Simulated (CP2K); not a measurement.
# GFN2-xTB run of B2H6S2 ((H2B-mu-SH)2)

Aim: the energy difference between two shapes of B2H6S2 ((H2B-mu-SH)2) at GFN2-xTB, from 2 runs. 

The results are computed with CP2K 2026.2.

## 1. The system as given

B2H6S2 has 10 atoms, charge 0, and is taken as a singlet. The shape is that of a GFN2-xTB optimisation.

Bond lengths: B1–S4 1.964 Å, S4–B5 1.965 Å, B1–S8 1.965 Å, B5–S8 1.965 Å, B1–H2 1.175 Å, B1–H3 1.174 Å, B5–H6 1.174 Å, B5–H7 1.175 Å, S4–H9 1.337 Å, S8–H10 1.337 Å. Some angles: B1–S4–B5 80.7°, S4–B1–S8 97.8°, S4–B5–S8 97.8°, B1–S8–B5 80.7°, B1–S4–H9 97.7°, B5–S4–H9 97.7°, H2–B1–S4 108.2°, H2–B1–S8 108.1°, H3–B1–S4 111.4°, H3–B1–S8 111.4°.

## 2. Energy and forces at GFN2-xTB

molecule.xyz reads:

```xyz
10

B      1.244940     0.088590     0.390930
H      1.527180     0.316590     1.508260
H      2.118420    -0.061450    -0.379170
S     -0.016340     1.466710    -0.216370
B     -1.292350     0.031970     0.202610
H     -2.035280    -0.153740    -0.687370
H     -1.744630     0.244020     1.265920
S      0.004190    -1.435370     0.372250
H      0.086460     1.236390    -1.529660
H      0.107410    -1.733710    -0.927390
```

gas.inp reads:

```
&GLOBAL
  PROJECT gas
  RUN_TYPE ENERGY_FORCE
  PRINT_LEVEL MEDIUM
&END GLOBAL
&FORCE_EVAL
  METHOD Quickstep
  &DFT
    &QS
      METHOD XTB
      EPS_DEFAULT 1.0E-10
      &XTB
        GFN_TYPE TBLITE
        &TBLITE
          METHOD GFN2
        &END TBLITE
        CHECK_ATOMIC_CHARGES F
      &END XTB
    &END QS
    &POISSON
      PERIODIC NONE
      POISSON_SOLVER ANALYTIC
    &END POISSON
    &SCF
      SCF_GUESS ATOMIC
      EPS_SCF 1.0E-06
      MAX_SCF 150
      ADDED_MOS 2
      &DIAGONALIZATION
        ALGORITHM STANDARD
      &END DIAGONALIZATION
      &MIXING
        METHOD DIRECT_P_MIXING
        ALPHA 0.4
      &END MIXING
      &SMEAR ON
        METHOD FERMI_DIRAC
        ELECTRONIC_TEMPERATURE [K] 300
      &END SMEAR
    &END SCF
    &PRINT
      &MOMENTS
        PERIODIC F
        REFERENCE COM
        MAX_MOMENT 1
      &END MOMENTS
      &MO ON
        ENERGIES T
        OCCUPATION_NUMBERS T
        NDIGITS 6
        &EACH
          QS_SCF 0
        &END EACH
        ADD_LAST NUMERIC
      &END MO
      &HIRSHFELD OFF
      &END HIRSHFELD
    &END PRINT
  &END DFT
  ! structure
  &SUBSYS
    &CELL
      ABC 12.2 11.2 11
      PERIODIC NONE
    &END CELL
    &TOPOLOGY
      COORD_FILE_NAME molecule.xyz
      COORD_FILE_FORMAT XYZ
      &CENTER_COORDINATES
      &END CENTER_COORDINATES
    &END TOPOLOGY
  &END SUBSYS
  &PRINT
    &FORCES ON
    &END FORCES
  &END PRINT
&END FORCE_EVAL
```

Started as:

```
OMP_NUM_THREADS=1 cp2k.psmp -i gas.inp -o gas.out
```

Standard output:

```text
CP2K| version string:                                       CP2K version 2026.2
[...]
 GLOBAL| Method name                                                        CP2K
[...]
 GLOBAL| Run type                                                   ENERGY_FORCE
[...]
                             - Atoms:                                         10
[...]
                             - Spherical basis functions:                     32
[...]
 Number of electrons:                                                         24
[...]
  *** SCF run converged in    13 steps ***
[...]
  Fermi energy:                                                -0.22326237579453
[...]
 TB_DIPOLE| Moment [Debye]          0.16004354      -0.41510986      -2.06589204
 TB_DIPOLE| Derivative [a.u.]       0.00000000       0.00000000       0.00000000
[...]
 ENERGY| Total FORCE_EVAL ( QS ) energy [hartree]            -12.078681870502249
 FORCES| Atomic forces [hartree/bohr]
 FORCES|   Atom     x               y               z               |f|
 FORCES|      1  2.79004359E-05 -9.44323469E-05  6.38979008E-05   1.17383322E-04
 FORCES|      2 -1.59883679E-05  2.33593524E-05 -4.57930040E-06   2.86750282E-05
 FORCES|      3  1.83076324E-05 -1.14909481E-05 -2.61800314E-05   3.39500418E-05
 FORCES|      4 -1.06919159E-04  2.68004341E-05  1.16927640E-04   1.60692385E-04
 FORCES|      5  1.54947779E-04 -1.06335095E-05  9.76580845E-05   1.83463858E-04
 FORCES|      6 -3.21671104E-06 -4.17787263E-07  9.25788306E-06   9.80969800E-06
 FORCES|      7 -4.73043411E-05  1.07425534E-05 -5.74554521E-05   7.51946282E-05
 FORCES|      8 -3.85787782E-05  9.92540011E-05  2.67674993E-05   1.09800628E-04
 FORCES|      9  5.10990406E-06 -7.14575995E-06 -1.44440036E-04   1.44706935E-04
 FORCES|     10  5.74160523E-06 -3.60359892E-05 -8.18541878E-05   8.96195660E-05
 FORCES| Sum     1.08530332E-17  1.20583610E-16 -6.07153217E-18
 FORCES| Total atomic force                                       1.21223178E-16
[...]
```

Wall time 0.45 s (1 thread of Arm Neoverse N1, shared host); peak memory 0.14 GiB.

## 3. The distorted shape, same level

Changes to molecule.xyz since step 2:

```diff
@@ -5,3 +5,3 @@
 H      2.118420    -0.061450    -0.379170
-S     -0.016340     1.466710    -0.216370
+S      0.238859     1.753654    -0.300165
 B     -1.292350     0.031970     0.202610
```

run.inp reads:

```
&GLOBAL
    PROJECT_NAME run
    RUN_TYPE ENERGY_FORCE
    PRINT_LEVEL MEDIUM
&END GLOBAL

&FORCE_EVAL
    METHOD QS
    &DFT
        &QS
            METHOD XTB
            EPS_DEFAULT 1.0E-10
            &XTB
                GFN_TYPE TBLITE
                &TBLITE
                    METHOD GFN2
                &END TBLITE
                CHECK_ATOMIC_CHARGES F
            &END XTB
        &END QS
        &POISSON
            PERIODIC NONE
            POISSON_SOLVER ANALYTIC
        &END POISSON
        &SCF
            SCF_GUESS ATOMIC
            EPS_SCF 1.0E-06
            MAX_SCF 150
            ADDED_MOS 2
            &DIAGONALIZATION
                ALGORITHM STANDARD
            &END DIAGONALIZATION
            &MIXING
                METHOD DIRECT_P_MIXING
                ALPHA 0.4
            &END MIXING
            &SMEAR ON
                METHOD FERMI_DIRAC
                ELECTRONIC_TEMPERATURE [K] 300
            &END SMEAR
        &END SCF
        &PRINT
            &MOMENTS
                PERIODIC F
                REFERENCE COM
                MAX_MOMENT 1
            &END MOMENTS
            &MO ON
                ENERGIES T
                OCCUPATION_NUMBERS T
                NDIGITS 6
                &EACH
                    QS_SCF 0
                &END EACH
                ADD_LAST NUMERIC
            &END MO
            &HIRSHFELD OFF
            &END HIRSHFELD
        &END PRINT
    &END DFT
    &SUBSYS
        &CELL
            ABC 12.2 11.5 11
            PERIODIC NONE
        &END CELL
        &TOPOLOGY
            COORD_FILE_NAME molecule.xyz
            COORD_FILE_FORMAT XYZ
            &CENTER_COORDINATES
            &END CENTER_COORDINATES
        &END TOPOLOGY
    &END SUBSYS
    &PRINT
        &FORCES ON
        &END FORCES
    &END PRINT
&END FORCE_EVAL
```

Started as:

```
OMP_NUM_THREADS=1 cp2k.psmp -i run.inp > run.out 2>&1
```

Standard output:

```text
CP2K| version string:                                       CP2K version 2026.2
[...]
 GLOBAL| Method name                                                        CP2K
[...]
 GLOBAL| Run type                                                   ENERGY_FORCE
[...]
                             - Atoms:                                         10
[...]
                             - Spherical basis functions:                     32
[...]
 Number of electrons:                                                         24
[...]
  *** SCF run converged in    16 steps ***
[...]
  Fermi energy:                                                -0.26653862709438
[...]
 TB_DIPOLE| Moment [Debye]         -0.54609664      -1.67337380      -1.72286073
 TB_DIPOLE| Derivative [a.u.]       0.00000000       0.00000000       0.00000000
[...]
 ENERGY| Total FORCE_EVAL ( QS ) energy [hartree]            -12.056975483926418
 FORCES| Atomic forces [hartree/bohr]
 FORCES|   Atom     x               y               z               |f|
 FORCES|      1  2.27036332E-03  1.13300433E-02 -2.55130968E-03   1.18335799E-02
 FORCES|      2 -9.00464952E-04 -5.37002715E-04 -7.09502656E-04   1.26593960E-03
 FORCES|      3  4.45569955E-04 -3.83069757E-03  7.77331906E-04   3.93408456E-03
 FORCES|      4 -2.15090012E-02 -4.28579546E-02  6.18716034E-03   4.83499986E-02
 FORCES|      5  9.85406540E-03  1.94473873E-03  4.02114908E-03   1.08191614E-02
 FORCES|      6  5.99447361E-03  5.71737545E-03 -1.61726101E-03   8.44023869E-03
 FORCES|      7  4.40027209E-03  4.67027008E-03 -2.96923626E-03   7.07037347E-03
 FORCES|      8 -4.14983785E-03  1.69711802E-02 -3.72324707E-03   1.78635013E-02
 FORCES|      9  3.67211061E-03  7.01307290E-03  6.59351647E-04   7.94369765E-03
 FORCES|     10 -7.75509768E-05 -4.21025800E-04 -7.44363106E-05   4.34531520E-04
 FORCES| Sum     1.28342432E-17  5.13911830E-17  1.62034015E-16
 FORCES| Total atomic force                                       1.70472266E-16
[...]
```

Run time: 0.45 s. Hardware: 1 thread of Arm Neoverse N1, shared host; peak memory 0.14 GiB.

## 4. Results

At GFN2-xTB:

| quantity | value |
| --- | --- |
| first shape: total energy | -12.07868 Eh |
| first shape: dipole moment (from atomic charges alone) | 2.11 D |
| first shape: HOMO energy | -11.20 eV |
| first shape: LUMO energy | -5.17 eV |
| first shape: HOMO–LUMO gap | 6.03 eV |
| first shape: largest force on an atom | 0.009 eV/Å |
| distorted shape: total energy | -12.05698 Eh |
| distorted shape: dipole moment (from atomic charges alone) | 2.46 D |
| distorted shape: HOMO energy | -10.84 eV |
| distorted shape: LUMO energy | -6.36 eV |
| distorted shape: HOMO–LUMO gap | 4.48 eV |
| distorted shape: largest force on an atom | 2.486 eV/Å |
| energy change with the atoms displaced | 0.591 eV |

In words: With the atoms displaced the energy rises by 0.59 eV (13.6 kcal/mol). The dipole (first shape) comes from point charges on the atoms alone, without atomic dipoles, so it is partial. The dipole (distorted shape) comes from point charges on the atoms alone, without atomic dipoles, so it is partial.
